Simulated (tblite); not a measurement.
**triplet CH7NSSi2 at 3 levels**

We compute a comparison of 3 runs (IPEA1-xTB, GFN2-xTB, GFN1-xTB) of triplet CH7NSSi2. 

The results are computed with tblite 0.8.0.

30 further runs of the same task are left out: 30 set aside as unsound or not needed.

## Step 1: The system as given

CH7NSSi2: 12 atoms, total charge 0, spin state triplet. As SMILES of the parent species, `C=N[SiH2]S[SiH3]`. The shape is that of a GFN2-xTB optimisation. This is one conformer, not always the lowest. That shape belongs to the parent species and isn't relaxed for this state.

Bond lengths: C1–N2 1.248 Å, N2–Si3 1.717 Å, Si3–S4 2.152 Å, S4–Si5 2.143 Å, C1–H6 1.092 Å, C1–H7 1.087 Å, Si3–H8 1.456 Å, Si3–H9 1.455 Å, Si5–H10 1.456 Å, Si5–H11 1.454 Å, Si5–H12 1.457 Å. Some angles: C1–N2–Si3 135.6°, N2–Si3–S4 104.5°, Si3–S4–Si5 103.7°, N2–C1–H6 124.9°, N2–C1–H7 119.1°, N2–Si3–H8 121.4°, N2–Si3–H9 102.7°, S4–Si3–H8 102.9°, S4–Si3–H9 110.4°, S4–Si5–H10 109.2°.

## Step 2: Energy and forces at IPEA1-xTB (run 1)

Input file script.py:

```python
import json
import numpy as np
from ase import Atoms
from ase.units import Bohr
from tblite.ase import TBLite
from ase.units import kJ, mol as mol_
from ase.units import Debye

molecule = Atoms(["C", "N", "Si", "S", "Si", "H", "H", "H", "H", "H", "H", "H"], positions=Bohr * np.array([
    [1.716495, 3.509240, 2.121690],
    [1.198445, 1.263206, 1.622179],
    [-1.191850, -0.791795, 2.389408],
    [-3.211760, -1.352609, -1.095739],
    [-0.280473, -2.029849, -3.808006],
    [0.631471, 4.716870, 3.397009],
    [3.368418, 4.370464, 1.254098],
    [-3.186173, -0.076950, 4.144566],
    [0.174176, -3.075246, 3.081595],
    [1.116148, 0.302602, -4.233100],
    [-1.696823, -2.815843, -6.027319],
    [1.361907, -4.020090, -2.846400],
]))
start = molecule.get_positions()

molecule.calc = TBLite(
    method="IPEA1-xTB",
    multiplicity=3,
    accuracy=0.1,
    spin_polarization=1.0,
    verbosity=0,
)
print(f"Potential energy: {molecule.get_potential_energy() / (kJ / mol_):.6f} kJ/mol")
print(f"Dipole: {np.linalg.norm(molecule.get_dipole_moment()) / Debye:.4f} D")
for a, q in zip(molecule, molecule.get_charges()):
    print(f"{a.symbol}{a.index + 1} {q:+.4f}")
print("Forces (eV/angstrom):")
for a, F in zip(molecule, molecule.get_forces()):
    print(f"{a.symbol:<2} {F[0]:11.6f} {F[1]:11.6f} {F[2]:11.6f}")
json.dump(dict(energy=molecule.get_potential_energy(), forces=molecule.get_forces().tolist(), dipole=molecule.get_dipole_moment().tolist(), charges=molecule.get_charges().tolist(),
               symbols=molecule.get_chemical_symbols(), start=start.tolist(), final=molecule.positions.tolist()), open("results.json", "w"))
```

Launch:

```console
$ python script.py
```

Output:

```text
Potential energy: -46464.998303 kJ/mol
Dipole: 3.0106 D
C1 -0.0343
N2 -0.1776
Si3 +0.2392
S4 -0.1704
Si5 +0.1803
H6 +0.0976
H7 +0.0880
H8 -0.0319
H9 -0.0496
H10 -0.0470
H11 -0.0459
H12 -0.0486
Forces (eV/angstrom):
C     2.507650    6.496130    0.880986
N    -3.354410   -5.912777    0.143154
Si    0.434500   -1.100309   -0.819487
S     0.725703   -0.312754   -0.333348
Si   -0.658244    0.091740    0.667479
H     0.196206   -0.058777   -0.337546
H    -0.024009    0.297269    0.283026
H     0.863739    0.047568   -0.453731
H    -0.553622    0.405524   -0.059549
H    -0.257010   -0.599448    0.034456
H     0.408895    0.158359    0.380710
H    -0.289397    0.487475   -0.386150
```

Run time: 0.5 s. Hardware: 1 thread of Intel Xeon at 2.50GHz (Skylake/Cascade Lake), shared host.

## Step 3: Energy and gradient at GFN2-xTB (run 2)

Input file start.xyz:

```xyz
12
start geometry
C      0.908330     1.857010     1.122750
N      0.634190     0.668460     0.858420
Si    -0.630700    -0.419000     1.264420
S     -1.699590    -0.715770    -0.579840
Si    -0.148420    -1.074150    -2.015110
H      0.334160     2.496060     1.797620
H      1.782490     2.312750     0.663640
H     -1.686050    -0.040720     2.193210
H      0.092170    -1.627350     1.630710
H      0.590640     0.160130    -2.240060
H     -0.897920    -1.490080    -3.189520
H      0.720690    -2.127340    -1.506250
```

Input file script.py:

```python
import json
import numpy as np
from tblite.interface import Calculator
from tblite.interface import symbols_to_numbers

symbols = list(map(str, np.loadtxt("start.xyz", skiprows=2, usecols=0, dtype=str, ndmin=1)))
numbers = np.array(symbols_to_numbers(symbols))
positions = np.loadtxt("start.xyz", skiprows=2, usecols=(1, 2, 3), ndmin=2) / 0.529177210903

xtb = Calculator("GFN2-xTB", numbers, positions, charge=0, uhf=2)
xtb.set("accuracy", 0.1)
xtb.add("spin-polarization", 1.0)
wfn = xtb.singlepoint()

print(f"E(total): {wfn.get('energy'):.8f} Eh")
eps = np.atleast_2d(wfn.get("orbital-energies")) * 27.211386
occ = np.atleast_2d(wfn.get("orbital-occupations"))
filled = occ.sum(axis=0) if eps.shape[0] == 1 else occ[0]
homo = np.nonzero(filled > 0.5)[0].max()
print(f"HOMO {eps[0, homo]:.4f} eV")
if homo + 1 < eps.shape[1]:
    print(f"LUMO {eps[0, homo + 1]:.4f} eV, gap {eps[0, homo + 1] - eps[0, homo]:.4f} eV")
mu = wfn.get("dipole") * 2.541746
print(f"Dipole moment: {np.linalg.norm(mu):.4f} D, components " + " ".join(f"{c:.4f}" for c in mu))
q = wfn.get("charges")
g = wfn.get("gradient")
print("atom     charge      dE/dx        dE/dy        dE/dz   (Eh/bohr)")
for i, s in enumerate(symbols):
    print(f"{s:<2}{i + 1:<3} {q[i]:9.4f} {g[i, 0]:12.7f} {g[i, 1]:12.7f} {g[i, 2]:12.7f}")
print(f"gradient norm {np.linalg.norm(g):.6f} Eh/bohr")
out = {k: np.asarray(wfn.get(k)).tolist() for k in ("energy", "gradient", "charges", "dipole", "orbital-energies", "orbital-occupations")}
out.update(symbols=symbols, positions=(positions * 0.529177210903).tolist())
json.dump(out, open("results.json", "w"))
```

Launch:

```console
$ python script.py
```

Output:

```text
------------------------------------------------------------
  cycle        total energy    energy error   density error
------------------------------------------------------------
      1     -14.78534378771  -1.4950536E+01   2.7111288E-01
      2     -14.71394732148   7.1396466E-02   2.4940247E-01
      3     -15.12517128065  -4.1122396E-01   1.7168235E-01
      4     -15.23813039740  -1.1295912E-01   1.3304875E-01
      5     -15.20828377300   2.9846624E-02   9.7257436E-02
      6     -15.25486927728  -4.6585504E-02   8.7891241E-02
      7     -15.26057545274  -5.7061755E-03   6.4889590E-02
      8     -15.26607211699  -5.4966643E-03   4.3781583E-02
      9     -15.26665190189  -5.7978490E-04   4.0508852E-02
     10     -15.27035664426  -3.7047424E-03   7.9047280E-03
     11     -15.27040568778  -4.9043526E-05   6.2728217E-03
     12     -15.27054485401  -1.3916622E-04   2.0550107E-03
     13     -15.27055853105  -1.3677041E-05   1.7251708E-03
     14     -15.27055948533  -9.5427979E-07   1.1004148E-03
     15     -15.27056182918  -2.3438539E-06   7.5717306E-04
     16     -15.27056274688  -9.1769783E-07   2.8169702E-04
     17     -15.27056289322  -1.4633782E-07   5.5510597E-05
     18     -15.27056289085   2.3724880E-09   4.8882739E-05
     19     -15.27056289774  -6.8954513E-09   8.8161483E-06
     20     -15.27056289775  -5.6381566E-12   6.3673069E-06
     21     -15.27056289781  -5.8749450E-11   2.5074471E-06
     22     -15.27056289782  -1.6198598E-11   1.4570757E-07
------------------------------------------------------------

 total:                                   0.050 sec
E(total): -15.27056290 Eh
HOMO -6.8879 eV
LUMO -5.6457 eV, gap 1.2422 eV
Dipole moment: 1.6351 D, components 1.5996 0.2488 0.2304
atom     charge      dE/dx        dE/dy        dE/dz   (Eh/bohr)
C 1     -0.0890   -0.0301387   -0.0980273   -0.0170418
N 2     -0.2274    0.0436656    0.0949170    0.0048658
Si3      0.4877   -0.0261280   -0.0094048   -0.0019262
S 4     -0.4209    0.0103258    0.0051541    0.0096943
Si5      0.4894   -0.0012538    0.0011653    0.0017940
H 6      0.0580   -0.0029126    0.0029547    0.0045765
H 7      0.0672    0.0031893    0.0004023   -0.0032811
H 8     -0.0573   -0.0009620   -0.0010910    0.0013806
H 9     -0.0813    0.0030965    0.0043815    0.0014340
H 10    -0.0700    0.0004481   -0.0003101   -0.0011167
H 11    -0.0754    0.0001535   -0.0000986   -0.0000411
H 12    -0.0810    0.0005162   -0.0000431   -0.0003383
gradient norm 0.151169 Eh/bohr
```

Run time: 0.35 s. Hardware: 1 thread of Intel Xeon at 2.50GHz (Skylake/Cascade Lake), shared host.

## Step 4: Energy and gradient at GFN1-xTB (run 3)

Input file molecule.xyz:

```xyz
12

C      0.908330     1.857010     1.122750
N      0.634190     0.668460     0.858420
Si    -0.630700    -0.419000     1.264420
S     -1.699590    -0.715770    -0.579840
Si    -0.148420    -1.074150    -2.015110
H      0.334160     2.496060     1.797620
H      1.782490     2.312750     0.663640
H     -1.686050    -0.040720     2.193210
H      0.092170    -1.627350     1.630710
H      0.590640     0.160130    -2.240060
H     -0.897920    -1.490080    -3.189520
H      0.720690    -2.127340    -1.506250
```

Input file job.py:

```python
# GFN1-xTB energy and gradient
import json
import numpy as np
from tblite.interface import Calculator
from tblite.interface import symbols_to_numbers

symbols = list(map(str, np.loadtxt("molecule.xyz", skiprows=2, usecols=0, dtype=str, ndmin=1)))
numbers = np.array(symbols_to_numbers(symbols))
positions = np.loadtxt("molecule.xyz", skiprows=2, usecols=(1, 2, 3), ndmin=2) / 0.52917721

calculator = Calculator("GFN1-xTB", numbers, positions, charge=0, uhf=2)
calculator.set("verbosity", 0)
calculator.set("accuracy", 0.1)
result = calculator.singlepoint()

print(f"Total energy: {result.get('energy'):.8f} Eh")
eps = np.atleast_2d(result.get("orbital-energies")) * 27.211386
occ = np.atleast_2d(result.get("orbital-occupations"))
filled = occ.sum(axis=0) if eps.shape[0] == 1 else occ[0]
homo = np.nonzero(filled > 0.5)[0].max()
print("  MO   occupation   energy/eV")
for i in range(max(0, homo - 4), min(eps.shape[1], homo + 5)):
    print(f"{i + 1:4d} {filled[i]:10.4f} {eps[0, i]:12.4f}")
mu = result.get("dipole") * 2.541746
print(f"|mu|: {np.linalg.norm(mu):.4f} D, components " + " ".join(f"{c:.4f}" for c in mu))
q = result.get("charges")
g = result.get("gradient")
print("atom     charge      dE/dx        dE/dy        dE/dz   (Eh/bohr)")
for i, s in enumerate(symbols):
    print(f"{s:<2}{i + 1:<3} {q[i]:9.4f} {g[i, 0]:12.7f} {g[i, 1]:12.7f} {g[i, 2]:12.7f}")
print(f"gradient norm {np.linalg.norm(g):.6f} Eh/bohr")
out = {k: np.asarray(result.get(k)).tolist() for k in ("energy", "gradient", "charges", "dipole", "orbital-energies", "orbital-occupations")}
out.update(symbols=symbols, positions=(positions * 0.529177210903).tolist())
json.dump(out, open("results.json", "w"))
```

Launch:

```console
$ python job.py
```

Output:

```text
Total energy: -16.45191972 Eh
  MO   occupation   energy/eV
  12     2.0000     -12.1851
  13     2.0000     -11.7432
  14     1.9999     -11.4967
  15     1.0001     -11.0032
  16     1.0000      -7.3009
  17     0.0000      -5.3815
  18     0.0000      -4.9869
  19     0.0000      -4.6503
  20     0.0000      -4.5320
|mu|: 1.9729 D, components 0.7201 1.3000 1.2976
atom     charge      dE/dx        dE/dy        dE/dz   (Eh/bohr)
C 1     -0.0432   -0.0410608   -0.1185138   -0.0180165
N 2     -0.2136    0.0471986    0.1031692    0.0006560
Si3      0.3427   -0.0003323    0.0174976    0.0234877
S 4     -0.1720   -0.0119190    0.0050206    0.0041383
Si5      0.2736    0.0182748   -0.0033246   -0.0167934
H 6      0.0669   -0.0017484    0.0012706    0.0034299
H 7      0.0626   -0.0008018   -0.0033665   -0.0023166
H 8     -0.0457   -0.0079589   -0.0031535    0.0008283
H 9     -0.0638    0.0041444   -0.0002583   -0.0031157
H 10    -0.0660   -0.0008222    0.0039354    0.0023539
H 11    -0.0709   -0.0038256   -0.0003770   -0.0001283
H 12    -0.0705   -0.0011489   -0.0018997    0.0054766
gradient norm 0.175510 Eh/bohr
```

Wall time 0.33 s (1 thread of Intel Xeon at 2.50GHz (Skylake/Cascade Lake), shared host).

## Step 5: All runs side by side

```csv
run,level,spin polarization,energy (Eh),dipole moment (D),largest force (eV/Å),wall time
1,IPEA1-xTB,1,-17.697583,3.01,7.019,0.5 s
2,GFN2-xTB,1,-15.270563,1.64,5.378,0.35 s
3,GFN1-xTB,–,-16.451920,1.97,6.516,0.33 s
```

## Step 6: Results

| quantity | value |
| --- | --- |
| run 3: total energy | -16.45192 Eh |
| run 3: dipole moment | 1.97 D |
| run 3: HOMO energy (as the program lists it) | -7.30 eV |
| run 3: LUMO energy (as the program lists it) | -5.38 eV |
| run 3: largest force on an atom | 6.516 eV/Å |

In words: The dipole moment (its size) runs from 1.64 D (GFN2-xTB) to 3.01 D (IPEA1-xTB). Force-field and semi-empirical energies have zeros of their own, so their totals don't compare. All runs together took 1.2 s, the longest 0.5 s.
